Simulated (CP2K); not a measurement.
**NiMoIrPdW under changes of volume**

One of the cells (14.590 Å³/atom); the others are scaled copies at fixed shape and fractional positions:

```
Ni Mo Pd Ir W
1.0
     2.74008    0.00000    0.00000
     0.00000    2.74008    0.00000
     1.37004   -1.37004    9.71647
Ni Mo Pd Ir W
1 1 1 1 1
Direct
  0.19862 0.80138 0.60276
  0.60922 0.39078 0.78156
  0.79310 0.20690 0.41380
  0.39944 0.60056 0.20112
  0.99565 0.00435 0.00870
```

The cell was built by a generator and needn't be a form met in nature.

| Property | Result |
| --- | --- |
| Program | CP2K 2026.2 |
| Functional | PBE |
| Potentials or basis | GTH_POTENTIALS Ni GTH-PBE-q18, Pd GTH-PBE-q18, Ir GTH-PBE-q17, W GTH-PBE-q14; POTENTIAL_UZH Mo GTH-PBE-q14; TZVP-MOLOPT-SR-GTH, TZVP-MOLOPT-PBE-GTH basis |
| Density cutoff | 8163 eV |
| k mesh | 10 × 10 × 10 |
| Occupations | fermi-dirac, width 0.05 eV |
| Spin | collinear spin, ferromagnetic start |
| Starting moments | [1.0, 1.0, 0.0, 0.6, 0.0] μB |

| volume (Å³/atom) | energy over the lowest point (meV/atom) | pressure (GPa) |
| --- | --- | --- |
| 13.715 | 45.21 | 17.9 |
| 14.007 | ? | ? |
| 14.299 | 4.04 | 5.0 |
| 14.590 | 0.00 | -0.4 |
| 14.882 | 5.30 | -5.2 |
| 15.174 | 18.93 | -9.6 |
| 15.466 | 39.97 | -13.4 |

Problem. What does the run at 14.007 Å³/atom give?

Solution. Energy over the lowest point 18.71 meV/atom; pressure 11.1 GPa.

Worked out: A Birch-Murnaghan fit of order 3 (a polynomial in V^(-2/3)) to the other rows has its minimum at 14.57 Å³/atom with B0 = V·E''(V) = 259 GPa and B' = 5.0 at fixed shape and positions, which overstates the stiffness. It gives 18.67 meV/atom at 14.007 Å³/atom, against the run's 18.71, and -dE/dV = 11.2 GPa, against 11.1.

Energies are extrapolated to zero smearing.

Caveats: the basis of atomic orbitals isn't converged, which shifts pressures, moduli and gaps.

Time and hardware: 7 timed runs behind this (PBE single point; inputs of 5 atoms) took 1.8 to 4.6 min of wall time each (median 2 min), on 5 MPI ranks of Intel Xeon 6975P-C (Granite Rapids). Launch command: `OMP_NUM_THREADS=1 mpirun -n 5 cp2k.psmp -i nimoirpdw_eos.inp -o nimoirpdw_eos.out`. The hosts were shared with other jobs.
